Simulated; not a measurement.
**C₂H₅BCl+: two torsions**

A grid of calculations on C₂H₅BCl, SMILES [CH2+]CBCl, charge +1, to see where the energy is lowest and how it rises around there.

Computed with an electronic-structure code. Level: RKS PBE-D4/def2-SVP.

## 1. Starting geometry

9 atoms, charge 1, spin multiplicity 1.

Atoms are counted from 1 here; the program's logs count them from 0.

Bond lengths: C1–C2 1.381 Å, C1–H5 1.106 Å, C1–H6 1.106 Å, C2–B3 1.743 Å, C2–H7 1.102 Å, C2–H8 1.123 Å, B3–Cl4 1.694 Å, B3–H9 1.201 Å. Angles: C2–C1–H5 121.9°, C2–C1–H6 121.0°, H5–C1–H6 117.0°, C1–C2–B3 96.3°, C1–C2–H7 120.7°, C1–C2–H8 117.5°, B3–C2–H7 112.4°, B3–C2–H8 84.2°, H7–C2–H8 116.1°, C2–B3–Cl4 113.4°, C2–B3–H9 118.6°, Cl4–B3–H9 127.7°.

Coordinates:

```
C     0.00859    1.21498   -0.21858
C    -0.63480    0.00710   -0.40596
B     0.52915   -0.96610    0.45150
Cl   -0.16412   -1.95023    1.64313
H     0.99581    1.42658   -0.66946
H    -0.41204    1.98602    0.45413
H    -1.66233   -0.14555   -0.03828
H    -0.33026   -0.61133   -1.29249
H     1.67001   -0.96149    0.07600
```

This geometry comes from a loose relaxation at PBE in a small basis, which is not shown.

## 2. Geometry optimisation

input.yaml reads:

```yaml
crystal:
  periodic: [false, false, false]
  atoms:
    - { symbol: C, position_ang: [0.008586, 1.214979, -0.21858] }
    - { symbol: C, position_ang: [-0.634804, 0.007104, -0.405959] }
    - { symbol: B, position_ang: [0.529154, -0.9661, 0.451498] }
    - { symbol: Cl, position_ang: [-0.164118, -1.950226, 1.643134] }
    - { symbol: H, position_ang: [0.995813, 1.426583, -0.669465] }
    - { symbol: H, position_ang: [-0.412045, 1.98602, 0.454131] }
    - { symbol: H, position_ang: [-1.662326, -0.145545, -0.038283] }
    - { symbol: H, position_ang: [-0.330256, -0.611332, -1.292485] }
    - { symbol: H, position_ang: [1.670007, -0.961492, 0.075998] }
total_charge: 1
basis:
  gaussian: { orbitals: def2-SVP }
hamiltonian:
  xc: pbe
  dispersion: d4
output:
  forces: true
relax:
  f_tol: 0.003
  max_steps: 120
```

Started as:

```sh
$ dft run input.yaml --threads 1 --pin off --max-ram 2560MiB --backend cpu --events-out ev --progress --plain --runs-dir out
```

The log of the run, shortened:

```text
Warning: RAYON_NUM_THREADS=1 ignored (pool sized by the plan → 1); use --threads N
[...]
Functional definition: PBE
[...]
955 factors; their error is unknown
[...]
mean field -15330.79414560 eV, -563.3962932653 hartree, gradient 2.7e-5 eV, S^2 0.000000; 0 other end points of the search recorded, 0 dependent functions left out
[...]
reference -15330.79417517 eV, -563.3962943521 hartree; 19, 19 occupied and 66, 66 virtual orbitals, 955 factors
relax step   1: F+E_penalty+E_count = -15330.93078249 eV  Δ(F+E_penalty+E_count) = +0.000e0 eV  max|allowed force component| = 2.231e-2 eV/Å  Δτ_max = 0.0000 Å  (27 SCF iters, accepted)
[...]
relax step   3: F+E_penalty+E_count = -15330.93091509 eV  Δ(F+E_penalty+E_count) = -5.357e-5 eV  max|allowed force component| = 1.096e-2 eV/Å  Δτ_max = 0.0056 Å  (32 SCF iters, accepted)
[...]
relax step   5: F+E_penalty+E_count = -15330.93094128 eV  Δ(F+E_penalty+E_count) = -2.619e-5 eV  max|allowed force component| = 5.861e-3 eV/Å  Δτ_max = 0.0042 Å  (22 SCF iters, accepted)
[...]
relax step   7: F+E_penalty+E_count = -15330.93096031 eV  Δ(F+E_penalty+E_count) = -6.999e-6 eV  max|allowed force component| = 9.141e-3 eV/Å  Δτ_max = 0.0023 Å  (23 SCF iters, accepted)
[...]
relax step   9: F+E_penalty+E_count = -15330.93097033 eV  Δ(F+E_penalty+E_count) = -2.292e-6 eV  max|allowed force component| = 4.173e-3 eV/Å  Δτ_max = 0.0029 Å  (23 SCF iters, accepted)
[...]
relax step  10: F+E_penalty+E_count = -15330.93097191 eV  Δ(F+E_penalty+E_count) = -1.581e-6 eV  max|allowed force component| = 2.310e-3 eV/Å  Δτ_max = 0.0013 Å  (22 SCF iters, accepted)
955 factors; their error is unknown
mean field -15330.79453070 eV, -563.3963074176 hartree, gradient 2.6e-5 eV, S^2 0.000000; 1 other end points of the search recorded, 0 dependent functions left out
[...]
reference -15330.79456023 eV, -563.3963085028 hartree; 19, 19 occupied and 66, 66 virtual orbitals, 955 factors
Total energy: -15330.93100144 eV, -563.4013226247 hartree
Atom 0 at     0.009048     1.217896    -0.223822 Å, force     0.000539     0.001960     0.001405 eV/Å
Atom 1 at    -0.633333     0.007402    -0.398701 Å, force    -0.000238    -0.001189     0.000817 eV/Å
Atom 2 at     0.528241    -0.969090     0.452865 Å, force    -0.002310    -0.000970    -0.000493 eV/Å
Atom 3 at    -0.167594    -1.972017     1.627539 Å, force     0.000460     0.000493     0.000233 eV/Å
Atom 4 at     0.994334     1.427732    -0.679704 Å, force    -0.000327     0.000107    -0.000380 eV/Å
Atom 5 at    -0.409862     1.994148     0.443836 Å, force     0.000742    -0.000395    -0.000454 eV/Å
Atom 6 at    -1.660444    -0.141558    -0.027653 Å, force    -0.000904     0.000072     0.000095 eV/Å
Atom 7 at    -0.334809    -0.612244    -1.287162 Å, force     0.000838    -0.000636    -0.001238 eV/Å
Atom 8 at     1.674430    -0.952279     0.092790 Å, force     0.001200     0.000557     0.000015 eV/Å
Dipole moment:     0.028295     0.773176    -0.566024 e Å
```

It took 26 s on 1 thread of Arm Neoverse V1, shared host; peak memory 0.12 GiB.

The steps of the relaxation:

```csv
step,energy from step 1 (eV),largest force component (eV/Å)
1,0.0000,0.0223
2,-0.0001,0.0187
3,-0.0001,0.0110
4,0.0001,0.1157
5,-0.0002,0.0059
6,-0.0002,0.0082
7,-0.0002,0.0091
8,-0.0002,0.0059
9,-0.0002,0.0042
10,-0.0002,0.0023
```

Bonds that changed most:

```csv
bond,before (Å),after (Å),change (Å)
C2–B3,1.743,1.740,-0.003
C2–H8,1.123,1.124,+0.001
B3–H9,1.201,1.202,+0.000
C2–H7,1.102,1.102,+0.000
B3–Cl4,1.694,1.694,+0.000
C1–C2,1.381,1.381,+0.000
C1–H6,1.106,1.106,-0.000
C1–H5,1.106,1.106,-0.000
```

## 3. Setting up the map

- dihedral H5–C1–C2–B3: 18 values from −180 to 160 °, periodic
- dihedral C1–C2–B3–Cl4: 18 values from −180 to 160 °, periodic

Nothing else is relaxed (all other coordinates rigid). Energies count from the relaxed molecule at the same level. Points are written as (first, second).

Below, 3 of the grid's runs; all are launched alike.

## 4. Point (60°, 60°)

input.yaml reads:

```yaml
crystal:
  periodic: [false, false, false]
  atoms:
    - { symbol: C, position_ang: [0.009048, 1.217896, -0.223822] }
    - { symbol: C, position_ang: [-0.633333, 0.007402, -0.398701] }
    - { symbol: B, position_ang: [0.605729, -0.989272, 0.307927] }
    - { symbol: Cl, position_ang: [0.934842, -0.608567, 1.925535] }
    - { symbol: H, position_ang: [0.994334, 1.427732, -0.679704] }
    - { symbol: H, position_ang: [-0.409862, 1.994148, 0.443836] }
    - { symbol: H, position_ang: [-1.623994, -0.172096, 0.049843] }
    - { symbol: H, position_ang: [-0.404302, -0.568309, -1.336007] }
    - { symbol: H, position_ang: [1.043575, -1.908724, -0.329713] }
total_charge: 1
basis:
  gaussian: { orbitals: def2-SVP }
hamiltonian:
  xc: pbe
  dispersion: d4
output:
  forces: true
```

Started as:

```sh
$ dft run input.yaml --threads 1 --pin off --max-ram 2560MiB --backend cpu --events-out ev --progress --plain --runs-dir out
```

The log of the run, shortened:

```text
Warning: RAYON_NUM_THREADS=1 ignored (pool sized by the plan → 1); use --threads N
[...]
[... 1 set-up line as earlier in the session ...]
[...]
955 factors; their error is unknown
[...]
mean field -15330.37797416 eV, -563.3809992469 hartree, gradient 2.5e-5 eV, S^2 0.000000; 0 other end points of the search recorded, 0 dependent functions left out
[...]
reference -15330.37800405 eV, -563.3810003455 hartree; 19, 19 occupied and 66, 66 virtual orbitals, 955 factors
Total energy: -15330.52137355 eV, -563.3862690772 hartree
Atom 0 at     0.009048     1.217896    -0.223822 Å, force    -0.078401     0.035720    -0.249016 eV/Å
Atom 1 at    -0.633333     0.007402    -0.398701 Å, force     0.259173    -0.436022    -0.955305 eV/Å
Atom 2 at     0.605729    -0.989272     0.307927 Å, force    -0.379621     0.222220     0.613865 eV/Å
Atom 3 at     0.934842    -0.608567     1.925535 Å, force     0.389931    -0.363463     0.642395 eV/Å
Atom 4 at     0.994334     1.427732    -0.679704 Å, force    -0.079571     0.121141    -0.199841 eV/Å
Atom 5 at    -0.409862     1.994148     0.443836 Å, force     0.148793    -0.026427     0.149406 eV/Å
Atom 6 at    -1.623994    -0.172096     0.049843 Å, force    -0.070272    -0.028044     0.089094 eV/Å
Atom 7 at    -0.404302    -0.568309    -1.336007 Å, force    -0.312020     0.386306     0.023870 eV/Å
Atom 8 at     1.043575    -1.908724    -0.329713 Å, force     0.121988     0.088568    -0.114467 eV/Å
Dipole moment:    -0.290810     0.377805    -0.694535 e Å
```

Wall time 2.4 s (1 thread of Arm Neoverse V1, shared host); peak memory 0.11 GiB.

That is 9.4 kcal/mol from the zero.

## 5. The run at (0°, −100°)

input.yaml reads:

```yaml
crystal:
  periodic: [false, false, false]
  atoms:
    - { symbol: C, position_ang: [0.009048, 1.217896, -0.223822] }
    - { symbol: C, position_ang: [-0.633333, 0.007402, -0.398701] }
    - { symbol: B, position_ang: [0.58338, -0.730651, -1.400122] }
    - { symbol: Cl, position_ang: [0.210182, -0.691528, -3.052121] }
    - { symbol: H, position_ang: [0.994334, 1.427732, -0.679704] }
    - { symbol: H, position_ang: [-0.409862, 1.994148, 0.443836] }
    - { symbol: H, position_ang: [-0.899081, -0.61742, 0.469514] }
    - { symbol: H, position_ang: [-1.287066, -0.104228, -1.305681] }
    - { symbol: H, position_ang: [1.607653, -1.098825, -0.891205] }
total_charge: 1
basis:
  gaussian: { orbitals: def2-SVP }
hamiltonian:
  xc: pbe
  dispersion: d4
output:
  forces: true
```

Started as:

```sh
$ dft run input.yaml --threads 1 --pin off --max-ram 2560MiB --backend cpu --events-out ev --progress --plain --runs-dir out
```

The log of the run, shortened:

```text
Warning: RAYON_NUM_THREADS=1 ignored (pool sized by the plan → 1); use --threads N
[...]
[... 1 set-up line as earlier in the session ...]
[...]
955 factors; their error is unknown
[...]
mean field -15329.07725806 eV, -563.3331988120 hartree, gradient 3.6e-5 eV, S^2 0.000000; 1 other end points of the search recorded, 0 dependent functions left out
[...]
reference -15329.07728771 eV, -563.3331999015 hartree; 19, 19 occupied and 66, 66 virtual orbitals, 955 factors
Total energy: -15329.21670089 eV, -563.3383232413 hartree
Atom 0 at     0.009048     1.217896    -0.223822 Å, force    -0.454689     1.337508     0.788022 eV/Å
Atom 1 at    -0.633333     0.007402    -0.398701 Å, force     1.976183    -2.216107    -1.567060 eV/Å
Atom 2 at     0.583380    -0.730651    -1.400122 Å, force    -0.771259    -0.169019     0.749404 eV/Å
Atom 3 at     0.210182    -0.691528    -3.052121 Å, force     0.323447    -0.141717    -0.837439 eV/Å
Atom 4 at     0.994334     1.427732    -0.679704 Å, force    -0.218144     0.688767    -0.732899 eV/Å
Atom 5 at    -0.409862     1.994148     0.443836 Å, force     0.488578    -0.040631     0.769178 eV/Å
Atom 6 at    -0.899081    -0.617420     0.469514 Å, force    -1.251193     0.619479     0.545113 eV/Å
Atom 7 at    -1.287066    -0.104228    -1.305681 Å, force    -0.204454     0.059118     0.288180 eV/Å
Atom 8 at     1.607653    -1.098825    -0.891205 Å, force     0.111531    -0.137398    -0.002500 eV/Å
Dipole moment:    -0.178218     0.557890     0.948589 e Å
```

Run time: 2.6 s. Hardware: 1 thread of Arm Neoverse V1, shared host; peak memory 0.11 GiB.

That is 39.5 kcal/mol from the zero.

## 6. The run at (60°, 120°)

input.yaml reads:

```yaml
crystal:
  periodic: [false, false, false]
  atoms:
    - { symbol: C, position_ang: [0.009048, 1.217896, -0.223822] }
    - { symbol: C, position_ang: [-0.633333, 0.007402, -0.398701] }
    - { symbol: B, position_ang: [0.605729, -0.989272, 0.307927] }
    - { symbol: Cl, position_ang: [0.073688, -1.873486, 1.651432] }
    - { symbol: H, position_ang: [0.994334, 1.427732, -0.679704] }
    - { symbol: H, position_ang: [-0.409862, 1.994148, 0.443836] }
    - { symbol: H, position_ang: [-1.623994, -0.172096, 0.049843] }
    - { symbol: H, position_ang: [-0.404302, -0.568309, -1.336007] }
    - { symbol: H, position_ang: [1.670603, -1.067758, -0.243044] }
total_charge: 1
basis:
  gaussian: { orbitals: def2-SVP }
hamiltonian:
  xc: pbe
  dispersion: d4
output:
  forces: true
```

Started as:

```sh
$ dft run input.yaml --threads 1 --pin off --max-ram 2560MiB --backend cpu --events-out ev --progress --plain --runs-dir out
```

The log of the run, shortened:

```text
Warning: RAYON_NUM_THREADS=1 ignored (pool sized by the plan → 1); use --threads N
[...]
[... 1 set-up line as earlier in the session ...]
[...]
955 factors; their error is unknown
[...]
mean field -15330.77366613 eV, -563.3955406585 hartree, gradient 2.7e-5 eV, S^2 0.000000; 0 other end points of the search recorded, 0 dependent functions left out
[...]
reference -15330.77369589 eV, -563.3955417522 hartree; 19, 19 occupied and 66, 66 virtual orbitals, 955 factors
Total energy: -15330.91078283 eV, -563.4005796044 hartree
Atom 0 at     0.009048     1.217896    -0.223822 Å, force     0.003543    -0.000750    -0.042675 eV/Å
Atom 1 at    -0.633333     0.007402    -0.398701 Å, force     0.020964    -0.034981     0.004075 eV/Å
Atom 2 at     0.605729    -0.989272     0.307927 Å, force    -0.064820    -0.041678     0.091108 eV/Å
Atom 3 at     0.073688    -1.873486     1.651432 Å, force     0.010275    -0.034180    -0.016795 eV/Å
Atom 4 at     0.994334     1.427732    -0.679704 Å, force    -0.045197     0.049555    -0.107447 eV/Å
Atom 5 at    -0.409862     1.994148     0.443836 Å, force     0.067696    -0.046060     0.093774 eV/Å
Atom 6 at    -1.623994    -0.172096     0.049843 Å, force    -0.043883     0.061741    -0.068353 eV/Å
Atom 7 at    -0.404302    -0.568309    -1.336007 Å, force     0.033406    -0.023826     0.046585 eV/Å
Atom 8 at     1.670603    -1.067758    -0.243044 Å, force     0.018016     0.070179    -0.000271 eV/Å
Dipole moment:    -0.041419     0.737248    -0.580276 e Å
```

It took 2.3 s on 1 thread of Arm Neoverse V1, shared host; peak memory 0.1 GiB.

Energy on the map's scale: 0.47 kcal/mol.

## 7. The map

324 points were computed. Energies in kcal/mol, from the relaxed molecule at the same level; the table lists every other line.

```csv
"dihedral C1–C2–B3–Cl4 (°) ↓, dihedral H5–C1–C2–B3 (°) →",−180,−140,−100,−60,−20,20,60,100,140
140,32.7,6.2,2.5,24.5,47.6,17.0,0.6,10.1,41.6
100,35.8,8.3,3.9,24.8,51.6,19.6,2.4,11.2,41.5
60,43.4,16.2,9.7,26.8,51.3,28.0,9.4,15.4,40.7
20,51.9,21.3,13.0,32.2,59.4,35.6,13.5,19.5,48.7
−20,46.3,20.9,11.3,28.4,50.4,33.5,12.8,16.8,43.6
−60,35.3,11.0,6.7,26.6,46.8,21.3,5.4,13.7,42.0
−100,39.8,15.0,9.0,25.6,48.0,25.8,8.6,14.5,38.5
−140,41.2,16.9,10.5,26.0,47.7,27.6,10.4,15.4,38.3
−180,37.4,11.8,6.2,25.1,49.0,22.7,5.4,12.4,40.0
```

The largest force on an atom (eV/Å) at each point:

```tsv
dihedral C1–C2–B3–Cl4 (°) ↓, dihedral H5–C1–C2–B3 (°) →	−180	−140	−100	−60	−20	20	60	100	140
140	3.38	1.01	0.66	1.84	5.33	1.87	0.19	0.86	3.26
100	3.14	0.98	0.65	2.23	5.19	1.65	0.37	1.31	3.47
60	3.43	1.22	1.50	2.90	5.37	1.81	1.08	2.16	3.83
20	3.80	1.87	1.71	2.93	5.28	2.35	1.74	2.08	3.89
−20	3.82	2.55	1.81	3.04	5.70	2.94	2.17	1.78	4.50
−60	3.57	1.16	0.93	2.40	5.41	1.97	0.95	1.29	3.81
−100	3.36	1.09	1.08	2.66	5.16	1.70	0.67	1.81	3.65
−140	3.54	1.13	1.39	2.66	5.21	1.73	0.94	1.98	3.57
−180	3.54	1.18	0.78	2.15	5.38	1.92	0.41	1.21	3.41
```

Energy (kcal/mol) at eleven even steps along the easiest path on the interpolated surface, from its minimum near (60°, 120°): 0.0, 0.7, 2.1, 4.0, 6.9, 8.7, 9.6, 9.3, 7.9, 6.1, 4.9.

## 8. Summary of results

```
                       quantity                                                                  value
                   lowest point                                             (60°, 120°), 0.47 kcal/mol
         highest computed point                            (160°, 20°), 59.4 kcal/mol above the lowest
largest force on an atom (eV/Å)  0.13 at (60°, 120°) to 5.70 at (−20°, −20°); 0.13 at the lowest point
        time for the whole task                                        14 min on 1 thread, shared host
```

In words: The lowest computed point is at (60°, 120°), 0.47 kcal/mol from the relaxed molecule at the same level. There are further wells near (−120°, 120°) (0.43 kcal/mol above the lowest at that grid point); (60°, −60°) (5.0 kcal/mol above the lowest at that grid point). The highest computed point, (160°, 20°), lies 59.4 kcal/mol above the lowest. On the interpolated surface the easiest way out of the lowest well to the well at (60°, −60°) passes a barrier of about 9.7 kcal/mol. Round the minimum the two coordinates are nearly uncoupled. Between some neighbouring points the energy changes steeply; a change of electronic state there was not ruled out.
